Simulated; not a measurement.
# Ba3TeC3: a trial structure relaxed, part 2 of 2

Aim: relax a trial structure of Ba3TeC3 and see where it ends.

DFT PBE, scalar-relativistic, plane waves, PAW. The steps go on from the part before.

### 4 Relaxation on the finer mesh

The end of the coarse run is made exact in the group found at a tolerance of 0.06 Å and reduced to its primitive cell.

Input file input.yaml:

```yaml
crystal:
  lattice:
    - [6.4122146563, 0.0, 0.0]
    - [0.0, 6.4122146563, 0.0]
    - [0.0, 0.0, 6.4122146563]
  atoms:
    - { symbol: Ba, position: [0.5, 0.5, 0.0] }
    - { symbol: Ba, position: [0.0, 0.5, 0.5] }
    - { symbol: Ba, position: [0.5, 0.0, 0.5] }
    - { symbol: Te, position: [0.5, 0.5, 0.5] }
    - { symbol: C, position: [0.5, 0.0, 0.0] }
    - { symbol: C, position: [0.0, 0.5, 0.0] }
    - { symbol: C, position: [0.0, 0.0, 0.5] }
basis:
  ecutwfc: 420
kpoints:
  mp_grid: { grid: [6, 6, 6] }
hamiltonian:
  xc: pbe
scf:
  occupations: { method: gaussian, width: 0.1 }
output:
  forces: true
  stress: true
  eigenvalues: true
relax:
  adjacent_minimum: "off"
  f_tol: 0.01
  max_steps: 80
  cell: { stress_tol: 0.05 }
```

Started as:

```console
$ dft run input.yaml --threads 1 --pin off --max-ram 2048MiB --backend cpu --events-out ev --progress --plain --runs-dir out
```

The program printed, shortened:

```text
Warning: RAYON_NUM_THREADS=1 ignored (pool sized by the plan → 1); use --threads N
[...]
Pseudopotentials: kind: paw
Pseudopotential: Ba, paw, valence charge 10, recommended cutoff 420 eV (normal), Ba.paw
Pseudopotential: Te, paw, valence charge 16, recommended cutoff 420 eV (normal), Te.paw
Pseudopotential: C, paw, valence charge 4, recommended cutoff 420 eV (normal), C.paw
Functional definition: PBE
[...]
Crystal: 7 atoms, lattice volume = 263.648 Å³
Basis set: ecut = 420 eV, 5137 PW (Γ), exchange–correlation on 90×90×90 points (8 copies of the dense FFT grid, shifted against one another)
Bands: 36, of which v1, the nominal top of the filled ones, is band 29 counted from 1 (28 counted from 0)
Symmetry: 48 space group operations
Space group: Pm-3m (ITA 221), of the structure as read, at distance tolerance 6.4e-5 Å
k-points: 20 of 216
[...]
--- Relaxed structure (2 steps of the walk, 2 accepted, 1 SCFs on fresh bases) ---
  F+E_penalty+E_count = -25569.30243348 eV   max|allowed force component| = 1.152e-28 eV/Å   (the final SCF, on the basis selected at the relaxed cell)
  cell:  # Å, volume = 262.4870 Å³
    - [6.402790455961488, 0.0, -6.419766481290786e-35]
    - [0.0, 6.402790455961488, 0.0]
    - [-6.419766481290786e-35, 0.0, 6.402790455961488]
  atoms:
    - { symbol: Ba, position: [0.5000000000000001, 0.5000000000000001, -1.6911918703108368e-47] }
    - { symbol: Ba, position: [-3.6099028365682717e-47, 0.5000000000000001, 0.5000000000000001] }
    - { symbol: Ba, position: [0.5000000000000001, -1.2774344378223079e-47, 0.5000000000000001] }
    - { symbol: Te, position: [0.5000000000000001, 0.5000000000000001, 0.5000000000000001] }
    - { symbol: C, position: [0.5000000000000001, -1.0603620464787557e-46, 1.0405073016388918e-47] }
    - { symbol: C, position: [-1.97722867321168e-46, 0.5000000000000001, 1.0406466701114106e-47] }
    - { symbol: C, position: [-2.227655839096992e-46, -2.188000274169792e-47, 0.5000000000000001] }
```

It took 41 s on 1 thread of AMD EPYC 7R43 (Zen 3), shared host; peak memory 0.64 GiB.

Relaxation path:

```
step  E - E(step 1) (eV/cell)  largest force component (eV/Å)  pressure (GPa)  volume (Å³)
   1                   0.0000                          0.0000           -0.08       263.65
   2                  -0.0006                          0.0000            0.03       262.49
   3                  -0.0002                          0.0000            0.03       262.49
```

Step 1 is the start. Step 3 repeats the geometry before it on a plane-wave basis chosen anew for that cell, so its energy need not be comparable with the rows above.

|  | before | after | change |
| --- | --- | --- | --- |
| a (Å) | 6.412 | 6.403 | -0.1 % |
| b (Å) | 6.412 | 6.403 | -0.1 % |
| c (Å) | 6.412 | 6.403 | -0.1 % |
| volume (Å³/atom) | 37.66 | 37.50 | -0.4 % |
| shortest distance (Å) | 3.206 | 3.201 | -0.1 % |
| space group (0.01 Å) | Pm-3m | Pm-3m | same |

Forces and stress were held to the start's 48 operations: a distortion of lower symmetry was not tested.

### 5 Changing settings: mp_grid.shift [0.5, 0.5, 0.5]

input.yaml, as its differences from that of step 4:

```diff
@@ -16,3 +16,3 @@
 kpoints:
-  mp_grid: { grid: [6, 6, 6] }
+  mp_grid: { grid: [6, 6, 6], shift: [0.5, 0.5, 0.5] }
 hamiltonian:
@@ -23,4 +23,4 @@
   forces: true
+  eigenvalues: true
   stress: true
-  eigenvalues: true
 relax:
```

Started as:

```console
$ dft run input.yaml --threads 1 --pin off --max-ram 2048MiB --backend cpu --events-out ev --progress --plain --runs-dir out
```

The program printed, shortened:

```text
Warning: RAYON_NUM_THREADS=1 ignored (pool sized by the plan → 1); use --threads N
[...]
Pseudopotentials: kind: paw
Pseudopotential: Ba, paw, valence charge 10, recommended cutoff 420 eV (normal), Ba.paw
Pseudopotential: Te, paw, valence charge 16, recommended cutoff 420 eV (normal), Te.paw
Pseudopotential: C, paw, valence charge 4, recommended cutoff 420 eV (normal), C.paw
Functional definition: PBE
[...]
Crystal: 7 atoms, lattice volume = 263.648 Å³
Basis set: ecut = 420 eV, 5137 PW (Γ), exchange–correlation on 90×90×90 points (8 copies of the dense FFT grid, shifted against one another)
Bands: 36, of which v1, the nominal top of the filled ones, is band 29 counted from 1 (28 counted from 0)
Symmetry: 48 space group operations
Space group: Pm-3m (ITA 221), of the structure as read, at distance tolerance 6.4e-5 Å
k-points: 10 of 216
[...]
  F+E_penalty+E_count = -25569.31129337 eV   max|allowed force component| = 7.460e-29 eV/Å   (the final SCF, on the basis selected at the relaxed cell)
  cell:  # Å, volume = 262.2781 Å³
    - [6.401091288282422, 4.051442238190847e-64, 6.419766481290786e-35]
    - [4.051442238190847e-64, 6.401091288282422, 0.0]
    - [6.419766481290786e-35, 0.0, 6.401091288282422]
  atoms:
    - { symbol: Ba, position: [0.49999999999999994, 0.49999999999999994, -1.1707243983145835e-46] }
    - { symbol: Ba, position: [1.821135008603744e-46, 0.49999999999999994, 0.49999999999999994] }
    - { symbol: Ba, position: [0.49999999999999994, -2.930070780532439e-46, 0.49999999999999994] }
    - { symbol: Te, position: [0.49999999999999994, 0.49999999999999994, 0.49999999999999994] }
    - { symbol: C, position: [0.49999999999999994, -4.865023182770842e-46, 2.8618628133312185e-47] }
    - { symbol: C, position: [-9.834111032552827e-46, 0.49999999999999994, 6.504041688196314e-47] }
    - { symbol: C, position: [-7.830866504981372e-46, -7.447127732984776e-47, 0.49999999999999994] }
```

It took 33 s on 1 thread of AMD EPYC 7R43 (Zen 3), shared host; peak memory 0.59 GiB.

```tsv
run	ending	energy change	pressure (GPa)	gap (eV)	force (eV/Å)	cycles	time
step 4	converged	0	0.0	0.00	0.00	-	41 s
variant	converged	-1.3 meV/atom	0.0	0.00	0.00	-	33 s
```

Changing the k-point mesh moves the energy by -1.3 meV/atom, and the final volume goes from 262.49 to 262.28 Å³. The energy is not variational in the mesh, so the sign tells nothing.

### 6 Outcome

What follows sums up all 2 parts. Changes of volume or cell count from the first structure of part 1.

| quantity | value |
| --- | --- |
| symmetry at the end (tolerance 0.05 Å) | space group Pm-3m (No. 221) |
| conventional cell | a = 6.403 Å, b = 6.403 Å, c = 6.403 Å, α = 90.00°, β = 90.00°, γ = 90.00° |
| volume | 37.50 Å³/atom |
| energy over the elements | +1.74 eV/atom |
| gap on the mesh | none (metal) |

The space group Pm-3m (No. 221) is kept, and the volume per atom grows by 40.5 % from the first guess. With a positive formation energy it can't be a ground state. No finished test with a distortion of lower symmetry is shown, so the end may be a saddle point. The runs treat Te without spin-orbit coupling.
